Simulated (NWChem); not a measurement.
System: C3H5F; SMILES FC(=C)C

```xyz
9

C     -0.9555    -1.0675     0.0000
C     -0.0492    -0.0938     0.0000
C     -0.2749     1.3745     0.0000
F      1.2557    -0.4012     0.0000
H     -2.0188    -0.8296     0.0000
H     -0.6458    -2.1136     0.0000
H      0.1933     1.8315     0.8865
H     -1.3458     1.6121     0.0000
H      0.1933     1.8315    -0.8865
```
Atoms are numbered in this order, from 1.

All runs: NWChem. The geometry was optimised at PBE0/def2-SVP. Ions are spin-unrestricted doublets at the neutral geometry; other ion states weren't tried.

For level PBE0/def2-SVP:

| Property | Result |
|---|---|
| −ε(HOMO) (eV) | 7.18 |

Question: How do the values read with level PBE/def2-SVP instead?

Answer: 
| Quantity | Result |
|---|---|
| −ε(HOMO) (eV) | 5.89 |
